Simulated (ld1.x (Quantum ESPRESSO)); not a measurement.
**Li, TM: a sweep of the radius of the local potential**

One potential is built and tested. Then the radius of the local potential is changed, to learn what it costs or gains.

Method: ld1.x (Quantum ESPRESSO) 7.5, LDA (PZ), scalar-relativistic.

2 further runs of the same task are left out: 1 that didn't finish, 1 set aside as unsound or not needed.

## 1. Settings

The settings as typed:

```json
{
  "element": "lithium (Li, Z = 3)",
  "type": "norm-conserving Troullier–Martins (Kleinman–Bylander form)",
  "frozen core": "none",
  "valence charge": "3",
  "reference configuration": "1s2 2s1 2p0",
  "partial waves": "1s (bound): rc 0.35 bohr; 2p (bound, empty): rc 4.20 bohr; 3d channel at -0.1 Ry: rc 4.40 bohr",
  "occupied shells without a wave": "2s",
  "local potential": "all-electron potential smoothed inside 2.80 bohr (lloc = -1)",
  "core correction": "not asked for"
}
```

An earlier all-electron run gives the scale for the radii.

All-electron outer shells of the reference configuration (LDA (PZ), scalar-relativistic, ld1.x):

```
shell  level (eV)  outermost node (bohr)  outermost maximum (bohr)
   1s      -51.10                      –                      0.36
   2s       -2.88                   0.84                      3.12
   2p       -1.13                      –                      3.91
```

## 2. The first potential

Input file Li.in:

```
 &input
   title='Li', zed=3., rel=1, dft='PZ', iswitch=3,
   config='[He] 2s1 2p0 3d-2',
   nld=3, rlderiv=4.75, eminld=-6.0, emaxld=5.0, deld=0.02
 /
 &inputp
   pseudotype=2, tm=.true., lloc=-1, rcloc=2.80,
   nlcc=.false.,
   file_pseudopw='Li.UPF', file_wfcaegen='ae.wfc', file_wfcncgen='nc.wfc', file_beta='beta', file_chi='chi'
 /
3
1S  1  0   2.00   0.00  0.35  0.35  0.0
2P  2  1   0.00   0.00  4.20  4.20  0.0
3D  3  2  -2.00  -0.10  4.40  4.40  0.0
 &test
   configts(1)='1s2 2s1 2p0'
 /
```

Started as:

```console
$ ld1.x < Li.in > Li.out
```

The output, Li.out (without the banner and most projector matrices):

```text
     Program LD1 v.7.5
     --------------------------- All-electron run ----------------------------

     Li
     scalar relativistic calculation

     atomic number is  3.00
     dft =PZ   lsd =0 sic =0 latt =0  beta=0.20 tr2=1.0E-14
     Exchange-correlation= PZ
                           (   1   1   0   0   0   0   0)
     mesh =1017 r(mesh) =  99.62247 a.u. xmin = -7.00 dx = 0.01250
     1 Ry =  13.60569312 eV, c = 137.03599908

     n l     nl                  e(Ry)          e(Ha)          e(eV)
     1 0     1S 1( 2.00)        -3.7559        -1.8779       -51.1013
     2 0     2S 1( 1.00)        -0.2114        -0.1057        -2.8768
     2 1     2P 1( 0.00)        -0.0829        -0.0415        -1.1282

     final scf error:  4.7E-15 reached in  14 iterations

     Etot =     -14.669720 Ry,      -7.334860 Ha,    -199.591708 eV

     Ekin =      14.477654 Ry,       7.238827 Ha,     196.978513 eV
     Encl =     -33.827029 Ry,     -16.913514 Ha,    -460.240172 eV
     Eh   =       7.982512 Ry,       3.991256 Ha,     108.607605 eV
     Exc  =      -3.302857 Ry,      -1.651428 Ha,     -44.937653 eV

     normalization and overlap integrals

     s(1S/1S) =  1.000000  <r> =   0.5887  <r2> =    0.4765  r(max) =   0.3638
     s(2S/2S) =  1.000000  <r> =   3.9312  <r2> =   18.4427  r(max) =   3.1233
     s(2P/2P) =  1.000000  <r> =   5.0086  <r2> =   30.9523  r(max) =   3.9114

     ------------------------ End of All-electron run ------------------------

     --------------------- Generating NC pseudopotential ---------------------

      Generating local potential from pseudized AE potential:
      Matching radius rcloc =   2.8000

      Local pseudo, rcloc= 2.791 Estimated cut-off energy=     2.93 Ry

      Wfc   1S  rcut= 0.350  Using Troullier-Martins method

      Wfc   2P  rcut= 4.164  Using Troullier-Martins method

      Wfc   3D  rcut= 4.377  Using Troullier-Martins method

       Warning: n=1, l=0 expected 0 nodes, found 1
       Setting wfc to zero for this iteration
       (This warning will only be printed once per wavefunction)

     ------------------- End of pseudopotential generation -------------------

     [... the all-electron block is printed once more ...]


     Computing logarithmic derivative in   4.74769
     Computing logarithmic derivative in   4.74769
     Computing the partial wave expansion
     R is outside the sphere for l=    0 j= 0.00
     R is outside the sphere for l=    1 j= 0.00
     R is outside the sphere for l=    2 j= 0.00

     ---------------------- Testing the pseudopotential ----------------------

     Li
     scalar relativistic calculation

     atomic number is  3.00   valence charge is  3.00
     dft =PZ   lsd =0 sic =0 latt =0  beta=0.20 tr2=1.0E-14
     mesh =1017 r(mesh) =  99.62247 xmin = -7.00 dx = 0.01250

     n l     nl             e AE (Ry)        e PS (Ry)    De AE-PS (Ry)
     1 0     1S   1( 2.00)       -3.75588       -3.75615        0.00027
     2 0     2S   1( 1.00)       -0.21144       -0.18806       -0.02338  !
     2 1     2P   1( 0.00)       -0.08292       -0.08292       -0.00000

     eps = 8.7E-15  iter = 13

     Etot =     -14.669720 Ry,      -7.334860 Ha,    -199.591708 eV
     Etotps =   -14.505503 Ry,      -7.252751 Ha,    -197.357422 eV

     Ekin =      14.042246 Ry,       7.021123 Ha,     191.054487 eV
     Encl =     -14.463028 Ry,      -7.231514 Ha,    -196.779525 eV
     Ehrt =       7.829717 Ry,       3.914858 Ha,     106.528725 eV
     Ecxc =      -3.266456 Ry,      -1.633228 Ha,     -44.442397 eV
     Epseu=     -18.647981 Ry,      -9.323991 Ha,    -253.718711 eV

     ---------------------- End of pseudopotential test ----------------------
```

It took 0.71 s on 1 thread, shared host. (Generation and the later configuration tests together.)

All-electron and pseudo partial waves u(r) = r·R(r), from the program's wave files:

| r (bohr) | 2p AE | 2p PS |
| --- | --- | --- |
| 0.220 | 0.0171 | 0.0071 |
| 0.440 | 0.0526 | 0.0278 |
| 0.660 | 0.0945 | 0.0602 |
| 0.880 | 0.1374 | 0.1017 |
| 1.100 | 0.1789 | 0.1488 |
| 1.320 | 0.2177 | 0.1976 |
| 1.540 | 0.2536 | 0.2448 |
| 1.760 | 0.2865 | 0.2875 |
| 1.980 | 0.3161 | 0.3239 |
| 2.200 | 0.3424 | 0.3534 |
| 2.420 | 0.3652 | 0.3763 |
| 2.640 | 0.3844 | 0.3936 |
| 2.860 | 0.4000 | 0.4064 |
| 3.080 | 0.4122 | 0.4158 |
| 3.300 | 0.4211 | 0.4227 |
| 3.520 | 0.4270 | 0.4275 |
| 3.740 | 0.4300 | 0.4301 |
| 3.960 | 0.4305 | 0.4305 |
| 4.180 | 0.4286 | 0.4286 |
| 4.400 | 0.4247 | 0.4247 |
| 4.620 | 0.4189 | 0.4189 |
| 4.840 | 0.4116 | 0.4116 |
| 5.060 | 0.4030 | 0.4030 |
| 5.280 | 0.3932 | 0.3932 |
| 5.500 | 0.3824 | 0.3824 |
| 5.720 | 0.3709 | 0.3709 |

## 3. Transferability test

Input file Li.test.in:

```
 &input
   title='Li', zed=3., rel=1, dft='PZ', iswitch=2,
   config='[He] 2s1 2p0 3d-2'
 /
 &test
   file_pseudo='Li.UPF', nconf=7,
   configts(1)='1s2 2s1 2p0',
   configts(2)='1s2 2s0 2p0',
   configts(3)='1s2 2s0.5 2p0',
   configts(4)='1s2 2s0 2p1',
   configts(5)='1s1 2s1 2p0',
   configts(6)='1s2 2s1 2p0', lsdts(6)=1,
   configts(7)='1s2 2s0.5 2p0', lsdts(7)=1
 /
```

Started as:

```console
$ ld1.x < Li.test.in > Li.test.out
```

Li.test.out, the pseudopotential blocks, each with the warnings that came before it:

```text
     BEWARE! Errors in PS-KS equations
     Warning: n=1, l=0 expected 0 nodes, found 1
     ---------------------- Testing the pseudopotential ----------------------

     Li
     scalar relativistic calculation

     atomic number is  3.00   valence charge is  3.00
     dft =PZ   lsd =0 sic =0 latt =0  beta=0.20 tr2=1.0E-14
     mesh =1017 r(mesh) =  99.62247 xmin = -7.00 dx = 0.01250

     n l     nl             e AE (Ry)        e PS (Ry)    De AE-PS (Ry)
     1 0     1S   1( 2.00)       -3.75588       -3.75615        0.00027
     2 0     2S   1( 1.00)       -0.21144       -0.18806       -0.02338  !
     2 1     2P   1( 0.00)       -0.08292       -0.08292        0.00000

     eps = 1.5E-15  iter = 15

     Etot =     -14.669720 Ry,      -7.334860 Ha,    -199.591708 eV
     Etotps =   -14.505503 Ry,      -7.252752 Ha,    -197.357423 eV

     Ekin =      14.042246 Ry,       7.021123 Ha,     191.054487 eV
     Encl =     -14.463028 Ry,      -7.231514 Ha,    -196.779527 eV
     Ehrt =       7.829717 Ry,       3.914858 Ha,     106.528726 eV
     Ecxc =      -3.266456 Ry,      -1.633228 Ha,     -44.442397 eV
     Epseu=     -18.647981 Ry,      -9.323991 Ha,    -253.718712 eV

     ---------------------- End of pseudopotential test ----------------------

     BEWARE! Errors in PS-KS equations
     ---------------------- Testing the pseudopotential ----------------------

     Li
     [...]
     n l     nl             e AE (Ry)        e PS (Ry)    De AE-PS (Ry)
     1 0     1S   1( 2.00)       -4.37964       -4.32415       -0.05549  !
     2 0     2S   1( 0.00)       -0.47992       -0.42072       -0.05920  !
     2 1     2P   1( 0.00)       -0.33591       -0.31371       -0.02221  !

     eps = 6.0E-16  iter =  7

     Etot =     -14.284634 Ry,      -7.142317 Ha,    -194.352341 eV
     Etotps =   -14.158384 Ry,      -7.079192 Ha,    -192.634627 eV
     dEtot_ae =       0.385086 Ry
     dEtot_ps =       0.347119 Ry,   Delta E=       0.037967 Ry

     [...]
     ---------------------- End of pseudopotential test ----------------------

     ---------------------- Testing the pseudopotential ----------------------

     Li
     [...]
     n l     nl             e AE (Ry)        e PS (Ry)    De AE-PS (Ry)
     1 0     1S   1( 2.00)       -4.04129       -4.01778       -0.02351  !
     2 0     2S   1( 0.50)       -0.39112       -0.35373       -0.03739  !
     2 1     2P   1( 0.00)       -0.24726       -0.24023       -0.00703  !

     eps = 7.5E-15  iter = 12

     Etot =     -14.519452 Ry,      -7.259726 Ha,    -197.547213 eV
     Etotps =   -14.370302 Ry,      -7.185151 Ha,    -195.517921 eV
     dEtot_ae =       0.150268 Ry
     dEtot_ps =       0.135201 Ry,   Delta E=       0.015067 Ry

     [...]
     ---------------------- End of pseudopotential test ----------------------

     ---------------------- Testing the pseudopotential ----------------------

     Li
     [...]
     n l     nl             e AE (Ry)        e PS (Ry)    De AE-PS (Ry)
     1 0     1S   1( 2.00)       -3.86187       -3.82207       -0.03980  !
     2 0     2S   1( 0.00)       -0.24578       -0.21052       -0.03526  !
     2 1     2P   1( 1.00)       -0.11633       -0.10606       -0.01027  !

     eps = 1.9E-15  iter = 10

     Etot =     -14.540819 Ry,      -7.270410 Ha,    -197.837924 eV
     Etotps =   -14.400772 Ry,      -7.200386 Ha,    -195.932484 eV
     dEtot_ae =       0.128901 Ry
     dEtot_ps =       0.104731 Ry,   Delta E=       0.024170 Ry

     [...]
     ---------------------- End of pseudopotential test ----------------------

     ---------------------- Testing the pseudopotential ----------------------

     Li
     [...]
     n l     nl             e AE (Ry)        e PS (Ry)    De AE-PS (Ry)
     1 0     1S   1( 1.00)       -6.22139       -6.28967        0.06828  !
     2 0     2S   1( 1.00)       -0.90433       -0.81193       -0.09240  !
     2 1     2P   1( 0.00)       -0.74658       -0.70762       -0.03896  !

     eps = 4.3E-17  iter =  9

     Etot =      -9.717575 Ry,      -4.858788 Ha,    -132.214345 eV
     Etotps =    -9.513164 Ry,      -4.756582 Ha,    -129.433192 eV
     dEtot_ae =       4.952145 Ry
     dEtot_ps =       4.992339 Ry,   Delta E=      -0.040194 Ry

     [...]
     ---------------------- End of pseudopotential test ----------------------

     ---------------------- Testing the pseudopotential ----------------------

     Li
     [...]
     n l     nl             e AE (Ry)        e PS (Ry)    De AE-PS (Ry)
     1 0     1S   1( 1.00)       -3.74870       -3.74707       -0.00163
     2 0     2S   1( 1.00)       -0.23267       -0.20759       -0.02508  !
     2 1     2P   1( 0.00)       -0.09843       -0.09858        0.00015
     1 0     1S   2( 1.00)       -3.73375       -3.73831        0.00456
     2 0     2S   2( 0.00)       -0.13828       -0.11885       -0.01943  !
     2 1     2P   2( 0.00)       -0.02980       -0.02883       -0.00097

     eps = 6.8E-15  iter = 19

     Etot =     -14.686855 Ry,      -7.343427 Ha,    -199.824837 eV
     Etotps =   -14.521336 Ry,      -7.260668 Ha,    -197.572841 eV
     dEtot_ae =      -0.017135 Ry
     dEtot_ps =      -0.015833 Ry,   Delta E=      -0.001302 Ry

     [...]
     ---------------------- End of pseudopotential test ----------------------

     BEWARE! Errors in PS-KS equations
     ---------------------- Testing the pseudopotential ----------------------

     Li
     [...]
     n l     nl             e AE (Ry)        e PS (Ry)    De AE-PS (Ry)
     1 0     1S   1( 1.00)       -4.04109       -4.01603       -0.02506  !
     2 0     2S   1( 0.50)       -0.41042       -0.37156       -0.03886  !
     2 1     2P   1( 0.00)       -0.26344       -0.25623       -0.00721  !
     1 0     1S   2( 1.00)       -4.03167       -4.01053       -0.02114  !
     2 0     2S   2( 0.00)       -0.33796       -0.30280       -0.03517  !
     2 1     2P   2( 0.00)       -0.20150       -0.19461       -0.00688  !

     eps = 5.9E-16  iter = 16

     Etot =     -14.526142 Ry,      -7.263071 Ha,    -197.638236 eV
     Etotps =   -14.376504 Ry,      -7.188252 Ha,    -195.602298 eV
     dEtot_ae =       0.143578 Ry
     dEtot_ps =       0.128999 Ry,   Delta E=       0.014578 Ry

     [...]
     ---------------------- End of pseudopotential test ----------------------
```


Energies count from the reference configuration 1s2 2s1 2p0; the error is all-electron less pseudo. Spin-polarised rows fill open shells by Hund's rule and count from the unpolarised reference.

| valence configuration | charge | ΔE all-electron (eV) | error AE − PS (meV) |
| --- | --- | --- | --- |
| 1s2 2s0.5 2p0 | +0.5 | 2.045 | +205 |
| 1s2 2s0 2p1 | 0 | 1.754 | +329 |
| 1s1 2s1 2p0 | +1 | 67.377 | -547 |
| 1s2 2s1 2p0 (spin-polarised) | 0 | -0.233 | -18 |

(Continued in part 2 of 2.)
